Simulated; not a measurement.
# An S vacancy in rocksalt MgS, 63 atoms, charge +2

Aim: the barrier for an atom's jump, from a relaxed start and a climbing-image band; single points by other levels frame it (PBEsol and HSE06).

Method: density functional theory, PAW datasets, plane waves.

### 1 Starting point

63 atoms (31 S, 32 Mg); a = 10.364 Å, b = 10.364 Å, c = 10.364 Å, α = 90.00°, β = 90.00°, γ = 90.00°. All atoms were shaken off their sites by about 0.02 Å along each axis. Defect site 1: (0.250, 0.500, 0.500).

Plan of the steps: (2) PBEsol relaxation at the single k point (¼, ¼, ¼), on 1 × NVIDIA GB200 with 8 threads of Arm Neoverse-V2; (3) HSE06 single point at the single k point (¼, ¼, ¼), on 1 × NVIDIA GB200 with 8 threads of Arm Neoverse-V2; (4) PBEsol band at the single k point (¼, ¼, ¼), on 1 × NVIDIA GB200 with 8 threads of Arm Neoverse-V2; (5) HSE06 single point at the single k point (¼, ¼, ¼), on 1 × NVIDIA GB200 with 8 threads of Arm Neoverse-V2.

### 2 PBEsol relaxation in the fixed cell

Input file in.yaml:

```yaml
crystal:
  lattice:
    - [10.363961, 0.000000, 0.000000]
    - [0.000000, 10.363961, 0.000000]
    - [0.000000, 0.000000, 10.363961]
  atoms:
    - { symbol: S, position: [0.248944, 0.998217, 0.999302] }
    - { symbol: S, position: [0.246854, 0.995953, 0.497660] }
    - { symbol: S, position: [0.250672, 0.500393, 0.998334] }
    - { symbol: S, position: [0.750000, 0.000593, 0.001250] }
    - { symbol: S, position: [0.752864, 0.001771, 0.496777] }
    - { symbol: S, position: [0.745920, 0.501167, 0.002037] }
    - { symbol: S, position: [0.749870, 0.502602, 0.498920] }
    - { symbol: S, position: [0.999410, 0.248625, 0.000891] }
    - { symbol: S, position: [0.000813, 0.250641, 0.499424] }
    - { symbol: S, position: [0.997555, 0.751766, 0.999965] }
    - { symbol: S, position: [0.998730, 0.750026, 0.494829] }
    - { symbol: S, position: [0.501449, 0.249533, 0.998735] }
    - { symbol: S, position: [0.498723, 0.249574, 0.497968] }
    - { symbol: S, position: [0.500193, 0.749434, 0.996541] }
    - { symbol: S, position: [0.502667, 0.748056, 0.500623] }
    - { symbol: S, position: [0.000459, 0.999121, 0.246949] }
    - { symbol: S, position: [0.000552, 0.997214, 0.751172] }
    - { symbol: S, position: [0.004861, 0.500882, 0.250386] }
    - { symbol: S, position: [0.997379, 0.502416, 0.752747] }
    - { symbol: S, position: [0.501664, 0.001662, 0.249800] }
    - { symbol: S, position: [0.501621, 0.000758, 0.748219] }
    - { symbol: S, position: [0.500933, 0.498374, 0.248765] }
    - { symbol: S, position: [0.501465, 0.499391, 0.751067] }
    - { symbol: S, position: [0.252051, 0.248569, 0.251271] }
    - { symbol: S, position: [0.250556, 0.247978, 0.751352] }
    - { symbol: S, position: [0.252288, 0.748982, 0.252878] }
    - { symbol: S, position: [0.248480, 0.751928, 0.746692] }
    - { symbol: S, position: [0.752344, 0.249703, 0.249362] }
    - { symbol: S, position: [0.751504, 0.252480, 0.748384] }
    - { symbol: S, position: [0.748177, 0.748770, 0.249021] }
    - { symbol: S, position: [0.748485, 0.749941, 0.746912] }
    - { symbol: Mg, position: [0.999720, 0.000208, 0.999774] }
    - { symbol: Mg, position: [0.003148, 0.999178, 0.498963] }
    - { symbol: Mg, position: [0.998662, 0.502435, 0.001846] }
    - { symbol: Mg, position: [0.002431, 0.498611, 0.500132] }
    - { symbol: Mg, position: [0.503385, 0.002496, 0.001070] }
    - { symbol: Mg, position: [0.501504, 0.004188, 0.501737] }
    - { symbol: Mg, position: [0.501219, 0.500143, 0.000708] }
    - { symbol: Mg, position: [0.502465, 0.499656, 0.501642] }
    - { symbol: Mg, position: [0.250741, 0.249487, 0.001756] }
    - { symbol: Mg, position: [0.252951, 0.250273, 0.500165] }
    - { symbol: Mg, position: [0.249641, 0.747423, 0.998061] }
    - { symbol: Mg, position: [0.248684, 0.751329, 0.495931] }
    - { symbol: Mg, position: [0.753890, 0.254634, 0.995180] }
    - { symbol: Mg, position: [0.749236, 0.249401, 0.499819] }
    - { symbol: Mg, position: [0.749786, 0.752739, 0.996874] }
    - { symbol: Mg, position: [0.751456, 0.753768, 0.501406] }
    - { symbol: Mg, position: [0.252015, 0.005610, 0.248503] }
    - { symbol: Mg, position: [0.246091, 0.002206, 0.748065] }
    - { symbol: Mg, position: [0.248426, 0.499284, 0.250705] }
    - { symbol: Mg, position: [0.248711, 0.505130, 0.751410] }
    - { symbol: Mg, position: [0.747608, 0.995685, 0.246678] }
    - { symbol: Mg, position: [0.749957, 0.000299, 0.748553] }
    - { symbol: Mg, position: [0.747232, 0.502212, 0.248108] }
    - { symbol: Mg, position: [0.750409, 0.499006, 0.749017] }
    - { symbol: Mg, position: [0.003017, 0.247755, 0.250632] }
    - { symbol: Mg, position: [0.999714, 0.251790, 0.749272] }
    - { symbol: Mg, position: [0.999630, 0.747954, 0.250750] }
    - { symbol: Mg, position: [0.999416, 0.749193, 0.747533] }
    - { symbol: Mg, position: [0.497313, 0.247576, 0.250018] }
    - { symbol: Mg, position: [0.503619, 0.249263, 0.747037] }
    - { symbol: Mg, position: [0.499478, 0.751120, 0.248787] }
    - { symbol: Mg, position: [0.498185, 0.745488, 0.750475] }
  symmetry: { detect: false }
kpoints:
  mp_grid: { grid: [1, 1, 1], shift: [0.25, 0.25, 0.25] }
hamiltonian:
  xc: pbesol
total_charge: 2
scf:
  occupations: { method: fermi_dirac, width: 0.01 }
relax:
  f_tol: 0.03
  max_steps: 80
  escape_saddle: false
  adjacent_minimum: "off"
output:
  forces: true
  eigenvalues: true
  populations: true
  charged_corrections: { epsilon: 10 }
```

The run is started by

```
> dft run in.yaml --threads 8 --pin off --max-ram 118750MiB --runs-dir r --events-out ev --progress --plain --backend cuda --devices 0, --max-vram 170GiB
```

Only the run's report was kept, not its log:

| item | value |
| --- | --- |
| plane waves | 21823 |
| k points | 1 |
| bands | 315 |
| electrons | 504 |
| SCF iterations of the last step | 6 |
| free energy (eV) | -88724.3967 |
| E at zero smearing (eV) | -88724.3967 |
| Fermi energy (eV) | 7.271 |
| largest force (eV/Å) | 0.006 on atom 15 |
| monopole term (eV) | 0.788 |

It took 3 s on 1 × NVIDIA GB200 with 8 threads of Arm Neoverse-V2, shared host; peak host memory 1.8 GiB.

Step by step:

| accepted step | energy change (eV) | largest force component (eV/Å) | SCF cycles |
| --- | --- | --- | --- |
| 1 | 0.000 | 1.477 | 6 |
| 2 | -1.377 | 0.347 | 5 |
| 3 | -1.486 | 0.107 | 5 |
| 4 | -1.500 | 0.005 | 6 |

Largest shifts, less the median shift:

| atom | shift (Å) | dx | dy | dz |
| --- | --- | --- | --- | --- |
| Mg35 | 0.216 | -0.215 | 0.019 | -0.008 |
| Mg50 | 0.205 | 0.017 | 0.012 | -0.204 |
| Mg41 | 0.191 | -0.030 | -0.188 | -0.008 |
| Mg43 | 0.185 | 0.014 | 0.181 | 0.036 |
| Mg51 | 0.176 | 0.014 | -0.048 | 0.169 |
| Mg39 | 0.166 | 0.165 | 0.008 | -0.023 |
| S19 | 0.128 | 0.086 | -0.021 | -0.093 |
| S25 | 0.114 | -0.005 | 0.083 | -0.078 |

Neighbours of the vacant site, before and after:

| atom | before (Å) | after (Å) | own shift (Å) |
| --- | --- | --- | --- |
| Mg51 | 2.606 | 2.774 | 0.177 |
| Mg35 | 2.566 | 2.778 | 0.213 |
| Mg41 | 2.588 | 2.779 | 0.193 |
| Mg43 | 2.605 | 2.783 | 0.183 |
| Mg39 | 2.617 | 2.784 | 0.169 |
| Mg50 | 2.584 | 2.788 | 0.205 |
| S9 | 3.654 | 3.575 | 0.079 |
| S27 | 3.654 | 3.575 | 0.088 |

Spacing of the frontier levels at the single k point (¼, ¼, ¼): 2.20 eV (6.168 to 8.368 eV).

### 3 HSE06 on the final geometry

Input file in.yaml:

```yaml
crystal:
  lattice:
    - [10.363961, 0.000000, 0.000000]
    - [0.000000, 10.363961, 0.000000]
    - [0.000000, 0.000000, 10.363961]
  atoms:
    - { symbol: S, position: [0.250258, 0.000172, 0.999358] }
    - { symbol: S, position: [0.250252, 0.000196, 0.499343] }
    - { symbol: S, position: [0.250263, 0.500174, 0.999359] }
    - { symbol: S, position: [0.750239, 0.000171, 0.999347] }
    - { symbol: S, position: [0.750272, 0.000195, 0.499386] }
    - { symbol: S, position: [0.750271, 0.500174, 0.999383] }
    - { symbol: S, position: [0.750262, 0.500199, 0.499355] }
    - { symbol: S, position: [0.001577, 0.251495, 0.999399] }
    - { symbol: S, position: [0.006153, 0.256079, 0.499390] }
    - { symbol: S, position: [0.001643, 0.748830, 0.999317] }
    - { symbol: S, position: [0.005895, 0.744569, 0.499362] }
    - { symbol: S, position: [0.498963, 0.251507, 0.999346] }
    - { symbol: S, position: [0.494612, 0.255830, 0.499324] }
    - { symbol: S, position: [0.498966, 0.748839, 0.999297] }
    - { symbol: S, position: [0.494425, 0.744351, 0.499263] }
    - { symbol: S, position: [0.001578, 0.000227, 0.250653] }
    - { symbol: S, position: [0.001595, 0.000232, 0.748028] }
    - { symbol: S, position: [0.006153, 0.500236, 0.255223] }
    - { symbol: S, position: [0.005885, 0.500191, 0.743734] }
    - { symbol: S, position: [0.498964, 0.000170, 0.250697] }
    - { symbol: S, position: [0.498920, 0.000119, 0.748041] }
    - { symbol: S, position: [0.494641, 0.500199, 0.254981] }
    - { symbol: S, position: [0.494373, 0.500103, 0.743448] }
    - { symbol: S, position: [0.250331, 0.256066, 0.255222] }
    - { symbol: S, position: [0.250309, 0.255789, 0.743760] }
    - { symbol: S, position: [0.250280, 0.744591, 0.254962] }
    - { symbol: S, position: [0.250205, 0.744308, 0.743464] }
    - { symbol: S, position: [0.750325, 0.251482, 0.250650] }
    - { symbol: S, position: [0.750262, 0.251552, 0.747979] }
    - { symbol: S, position: [0.750312, 0.748832, 0.250675] }
    - { symbol: S, position: [0.750208, 0.748871, 0.748034] }
    - { symbol: Mg, position: [0.999324, 0.000177, 0.999364] }
    - { symbol: Mg, position: [0.998758, 0.000119, 0.499337] }
    - { symbol: Mg, position: [0.998784, 0.500172, 0.999265] }
    - { symbol: Mg, position: [0.981958, 0.500201, 0.499355] }
    - { symbol: Mg, position: [0.501173, 0.000154, 0.999345] }
    - { symbol: Mg, position: [0.501782, 0.000317, 0.499378] }
    - { symbol: Mg, position: [0.501747, 0.500191, 0.999372] }
    - { symbol: Mg, position: [0.518588, 0.500218, 0.499394] }
    - { symbol: Mg, position: [0.250263, 0.248686, 0.999227] }
    - { symbol: Mg, position: [0.250293, 0.231869, 0.499343] }
    - { symbol: Mg, position: [0.250310, 0.751721, 0.999396] }
    - { symbol: Mg, position: [0.250312, 0.768558, 0.499323] }
    - { symbol: Mg, position: [0.750282, 0.249226, 0.999347] }
    - { symbol: Mg, position: [0.750243, 0.248715, 0.499318] }
    - { symbol: Mg, position: [0.750286, 0.751089, 0.999367] }
    - { symbol: Mg, position: [0.750354, 0.751658, 0.499337] }
    - { symbol: Mg, position: [0.250255, 0.000200, 0.247859] }
    - { symbol: Mg, position: [0.250290, 0.000267, 0.750849] }
    - { symbol: Mg, position: [0.250259, 0.500201, 0.231006] }
    - { symbol: Mg, position: [0.250258, 0.500239, 0.767687] }
    - { symbol: Mg, position: [0.750301, 0.000192, 0.248449] }
    - { symbol: Mg, position: [0.750268, 0.000191, 0.750291] }
    - { symbol: Mg, position: [0.750134, 0.500154, 0.247876] }
    - { symbol: Mg, position: [0.750361, 0.500236, 0.750872] }
    - { symbol: Mg, position: [0.999785, 0.249696, 0.248822] }
    - { symbol: Mg, position: [0.999702, 0.249598, 0.749955] }
    - { symbol: Mg, position: [0.999725, 0.750798, 0.248746] }
    - { symbol: Mg, position: [0.999652, 0.750795, 0.749934] }
    - { symbol: Mg, position: [0.500878, 0.249615, 0.248749] }
    - { symbol: Mg, position: [0.500877, 0.249559, 0.749929] }
    - { symbol: Mg, position: [0.500846, 0.750779, 0.248732] }
    - { symbol: Mg, position: [0.500785, 0.750719, 0.749832] }
  symmetry: { detect: false }
kpoints:
  mp_grid: { grid: [1, 1, 1], shift: [0.25, 0.25, 0.25] }
hamiltonian:
  xc: hse06
total_charge: 2
scf:
  occupations: { method: fermi_dirac, width: 0.01 }
output:
  forces: true
  eigenvalues: true
  populations: true
  charged_corrections: { epsilon: 10 }
  eigenstates: { kpoints: [[0.25, 0.25, 0.25]], e_range: [-6.0, 6.0], localisation: true }
```

The run is started by

```
> dft run in.yaml --threads 8 --pin off --max-ram 118750MiB --runs-dir r --events-out ev --progress --plain --backend cuda --devices 0, --max-vram 170GiB
```

The log of this run was not kept. Its report gave:

| item | value |
| --- | --- |
| plane waves | 21823 |
| k points | 1 |
| bands | 315 |
| electrons | 504 |
| SCF iterations | 17 |
| outer exchange loops | 2 |
| free energy (eV) | -89661.9637 |
| E at zero smearing (eV) | -89661.9637 |
| Fermi energy (eV) | 7.137 |
| largest force (eV/Å) | 0.089 on atom 35 |
| monopole term (eV) | 0.788 |

Run time: 13 s. Hardware: 1 × NVIDIA GB200 with 8 threads of Arm Neoverse-V2, shared host; peak host memory 3.3 GiB.

At the single k point (¼, ¼, ¼) the filled levels end at 5.551 eV and the empty ones begin at 8.717 eV, a spacing of 3.17 eV.

Frontier states and how far they spread:

| level (eV) | spin | filling | atoms sharing it | main element | its share | largest atom |
| --- | --- | --- | --- | --- | --- | --- |
| -0.41 | both | 2.00 | 35.1 | S | 0.86 | – |
| -0.41 | both | 2.00 | 35.1 | S | 0.86 | – |
| -0.24 | both | 2.00 | 28.6 | S | 0.88 | – |
| -0.24 | both | 2.00 | 28.6 | S | 0.88 | – |
| -0.19 | both | 2.00 | 33.5 | S | 0.88 | – |
| 0.00 | both | 2.00 | 37.0 | S | 0.88 | – |
| 0.00 | both | 2.00 | 37.0 | S | 0.88 | – |
| 3.17 | both | 0.00 | 15.4 | Mg | 0.70 | – |

The largest force by HSE06 is only 0.09 eV/Å (on Mg35), so the positions lie close to this level's own in this cell.

### 4 Elastic band between the two sites

Edit in.yaml of step 3 so:

```diff
@@ -73,3 +73,3 @@
 hamiltonian:
-  xc: hse06
+  xc: pbesol
 total_charge: 2
@@ -77,7 +77,70 @@
   occupations: { method: fermi_dirac, width: 0.01 }
-output:
-  forces: true
-  eigenvalues: true
-  populations: true
-  charged_corrections: { epsilon: 10 }
-  eigenstates: { kpoints: [[0.25, 0.25, 0.25]], e_range: [-6.0, 6.0], localisation: true }
+neb:
+  images: 5
+  f_tol: 0.06
+  max_iterations: 90
+  relax_end_points: true
+  final_atoms:
+    - { symbol: S, position: [0.250258, 0.000172, 0.999358] }
+    - { symbol: S, position: [0.250252, 0.000196, 0.499343] }
+    - { symbol: S, position: [0.250263, 0.500174, 0.999359] }
+    - { symbol: S, position: [0.750239, 0.000171, 0.999347] }
+    - { symbol: S, position: [0.750272, 0.000195, 0.499386] }
+    - { symbol: S, position: [0.750271, 0.500174, 0.999383] }
+    - { symbol: S, position: [0.750262, 0.500199, 0.499355] }
+    - { symbol: S, position: [0.001577, 0.251495, 0.999399] }
+    - { symbol: S, position: [0.250000, 0.500000, 0.500000] }
+    - { symbol: S, position: [0.001643, 0.748830, 0.999317] }
+    - { symbol: S, position: [0.005895, 0.744569, 0.499362] }
+    - { symbol: S, position: [0.498963, 0.251507, 0.999346] }
+    - { symbol: S, position: [0.494612, 0.255830, 0.499324] }
+    - { symbol: S, position: [0.498966, 0.748839, 0.999297] }
+    - { symbol: S, position: [0.494425, 0.744351, 0.499263] }
+    - { symbol: S, position: [0.001578, 0.000227, 0.250653] }
+    - { symbol: S, position: [0.001595, 0.000232, 0.748028] }
+    - { symbol: S, position: [0.006153, 0.500236, 0.255223] }
+    - { symbol: S, position: [0.005885, 0.500191, 0.743734] }
+    - { symbol: S, position: [0.498964, 0.000170, 0.250697] }
+    - { symbol: S, position: [0.498920, 0.000119, 0.748041] }
+    - { symbol: S, position: [0.494641, 0.500199, 0.254981] }
+    - { symbol: S, position: [0.494373, 0.500103, 0.743448] }
+    - { symbol: S, position: [0.250331, 0.256066, 0.255222] }
+    - { symbol: S, position: [0.250309, 0.255789, 0.743760] }
+    - { symbol: S, position: [0.250280, 0.744591, 0.254962] }
+    - { symbol: S, position: [0.250205, 0.744308, 0.743464] }
+    - { symbol: S, position: [0.750325, 0.251482, 0.250650] }
+    - { symbol: S, position: [0.750262, 0.251552, 0.747979] }
+    - { symbol: S, position: [0.750312, 0.748832, 0.250675] }
+    - { symbol: S, position: [0.750208, 0.748871, 0.748034] }
+    - { symbol: Mg, position: [0.999324, 0.000177, 0.999364] }
+    - { symbol: Mg, position: [0.998758, 0.000119, 0.499337] }
+    - { symbol: Mg, position: [0.998784, 0.500172, 0.999265] }
+    - { symbol: Mg, position: [0.981958, 0.500201, 0.499355] }
+    - { symbol: Mg, position: [0.501173, 0.000154, 0.999345] }
+    - { symbol: Mg, position: [0.501782, 0.000317, 0.499378] }
+    - { symbol: Mg, position: [0.501747, 0.500191, 0.999372] }
+    - { symbol: Mg, position: [0.518588, 0.500218, 0.499394] }
+    - { symbol: Mg, position: [0.250263, 0.248686, 0.999227] }
+    - { symbol: Mg, position: [0.250293, 0.231869, 0.499343] }
+    - { symbol: Mg, position: [0.250310, 0.751721, 0.999396] }
+    - { symbol: Mg, position: [0.250312, 0.768558, 0.499323] }
+    - { symbol: Mg, position: [0.750282, 0.249226, 0.999347] }
+    - { symbol: Mg, position: [0.750243, 0.248715, 0.499318] }
+    - { symbol: Mg, position: [0.750286, 0.751089, 0.999367] }
+    - { symbol: Mg, position: [0.750354, 0.751658, 0.499337] }
+    - { symbol: Mg, position: [0.250255, 0.000200, 0.247859] }
+    - { symbol: Mg, position: [0.250290, 0.000267, 0.750849] }
+    - { symbol: Mg, position: [0.250259, 0.500201, 0.231006] }
+    - { symbol: Mg, position: [0.250258, 0.500239, 0.767687] }
+    - { symbol: Mg, position: [0.750301, 0.000192, 0.248449] }
+    - { symbol: Mg, position: [0.750268, 0.000191, 0.750291] }
+    - { symbol: Mg, position: [0.750134, 0.500154, 0.247876] }
+    - { symbol: Mg, position: [0.750361, 0.500236, 0.750872] }
+    - { symbol: Mg, position: [0.999785, 0.249696, 0.248822] }
+    - { symbol: Mg, position: [0.999702, 0.249598, 0.749955] }
+    - { symbol: Mg, position: [0.999725, 0.750798, 0.248746] }
+    - { symbol: Mg, position: [0.999652, 0.750795, 0.749934] }
+    - { symbol: Mg, position: [0.500878, 0.249615, 0.248749] }
+    - { symbol: Mg, position: [0.500877, 0.249559, 0.749929] }
+    - { symbol: Mg, position: [0.500846, 0.750779, 0.248732] }
+    - { symbol: Mg, position: [0.500785, 0.750719, 0.749832] }
```

The run is started by

```
> dft run in.yaml --threads 8 --pin off --max-ram 118750MiB --runs-dir r --events-out ev --progress --plain --backend cuda --devices 0, --max-vram 170GiB
```

From the report of the run (the log itself wasn't saved):

| item | value |
| --- | --- |
| plane waves | 21823 |
| k points | 1 |
| bands | 315 |
| electrons | 504 |
| SCF iterations of the last step | 5 |
| free energy (eV) | -88722.5850 |
| E at zero smearing (eV) | -88722.5850 |
| Fermi energy (eV) | 7.810 |
| largest force (eV/Å) | 0.017 on atom 9 |

Wall time 24 s (1 × NVIDIA GB200 with 8 threads of Arm Neoverse-V2, shared host); peak host memory 2.5 GiB.

Images of the final band:

| image | path (Å) | energy (eV) | S9: x | y | z (Å) |
| --- | --- | --- | --- | --- | --- |
| 0 | 0.00 | 0.000 | 0.064 | 2.654 | 5.176 |
| 1 | 0.70 | 0.390 | 0.417 | 3.006 | 5.220 |
| 2 | 1.40 | 1.299 | 0.849 | 3.439 | 5.334 |
| 3 | 2.09 | 1.812 | 1.311 | 3.897 | 5.461 |
| 4 | 2.78 | 1.290 | 1.758 | 4.348 | 5.307 |
| 5 | 3.47 | 0.382 | 2.185 | 4.775 | 5.198 |
| 6 | 4.16 | 0.000 | 2.531 | 5.122 | 5.174 |

At the highest image the nearest atoms to S9 are Mg41 at 2.27 Å, Mg35 at 2.27 Å, Mg51 at 2.80 Å, Mg57 at 2.80 Å, S25 at 3.15 Å.

The barrier read from these images is 1.81 eV, at the single k point (¼, ¼, ¼) in a cell of 63 atoms.

[end of part 1 of 2]
